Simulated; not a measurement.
# Ge4Pd: one candidate of a structure search

Where does this trial cell of Ge4Pd go when cell and atoms are let free?

Program: an electronic-structure code. Level of theory: DFT PBE, scalar-relativistic, plane waves, PAW. These are calculated values, not measurements.

**1. The starting structure**

Symmetry: P6/mmm, No. 191, hexagonal system. Conventional cell: a = 5.331 Å, b = 5.331 Å, c = 4.228 Å, α = 90.00°, β = 90.00°, γ = 120.00°. Around Ge (site symmetry mmm) lie 4 Ge at 2.67 Å and 2 Pd at 2.67 Å. Around Ge (site symmetry 6/mmm) lie 2 Pd at 2.11 Å. Around Pd (site symmetry 6/mmm) lie 2 Ge at 2.11 Å.

Coordinates:

```
CELL_PARAMETERS angstrom
5.33092 0.00000 0.00000
-2.66546 4.61671 0.00000
0.00000 0.00000 4.22815
ATOMIC_POSITIONS crystal
Ge 0.50000 0.00000 0.00000
Ge 0.00000 0.50000 0.00000
Ge 0.50000 0.50000 0.00000
Ge 0.00000 0.00000 0.50000
Pd 0.00000 0.00000 0.00000
```

Recipe of the guess: random cell by space group and Wyckoff sites (P6/mmm, No. 191). Lengths come from tabulated atomic sizes and are only a guess.

**2. A first look at the guess**

The input, input.yaml:

```yaml
crystal:
  lattice:
    - [5.330921, 0.0, 0.0]
    - [-2.6654605, 4.61671301, 0.0]
    - [0.0, 0.0, 4.22815429]
  atoms:
    - { symbol: Ge, position: [0.5, 0.0, 0.0] }
    - { symbol: Ge, position: [0.0, 0.5, 0.0] }
    - { symbol: Ge, position: [0.5, 0.5, 0.0] }
    - { symbol: Ge, position: [0.0, 0.0, 0.5] }
    - { symbol: Pd, position: [0.0, 0.0, 0.0] }
basis:
  ecutwfc: 420
kpoints:
  mp_grid: { grid: [6, 6, 4] }
hamiltonian:
  xc: pbe
scf:
  occupations: { method: gaussian, width: 0.1 }
  lower_state_search: "off"
output:
  forces: true
  stress: true
  eigenvalues: true
```

On the command line:

```console
$ dft run input.yaml --threads 1 --pin off --max-ram 2560MiB --backend cpu --events-out ev --progress --plain --runs-dir out
```

Standard output, shortened:

```text
[...]
SCF converged after 7 iterations
Free energy (F): -24149.142281 eV
[...]
E sigma→0 (E₀):  -24149.136076 eV
Entropy (-TS):   -0.012412 eV (-2.482 meV/atom)
Fermi energy:    10.556798 eV
[...]
--- Forces (eV/Å), atoms counted from 1 ---
  atom   1  Ge     0.00000000     0.00000000     0.00000000
  atom   2  Ge     0.00000000     0.00000000     0.00000000
  atom   3  Ge     0.00000000    -0.00000000     0.00000000
  atom   4  Ge    -0.00000000     0.00000000     0.00000000
  atom   5  Pd     0.00000000    -0.00000000     0.00000000
[...]
--- Stress (GPa, compression-positive) ---
       13.087846      -0.000000       0.000000
        0.000000      13.087846       0.000000
        0.000000       0.000000      31.983227
  P = ⅓ Tr σ = 19.3863 GPa (193.863 kbar)
--- Band table (eV; the first three rows and the last of 21) ---
[...]
```

Run time: 6.4 s. Hardware: 1 thread of Intel Xeon at 2.70GHz, shared host; peak memory 0.42 GiB.

From the probe: pressure 19.4 GPa, largest force 0.00 eV/Å, gap on this mesh none (metal). A cheap, loose relaxation comes first.

(Part 1 of 3 ends here.)
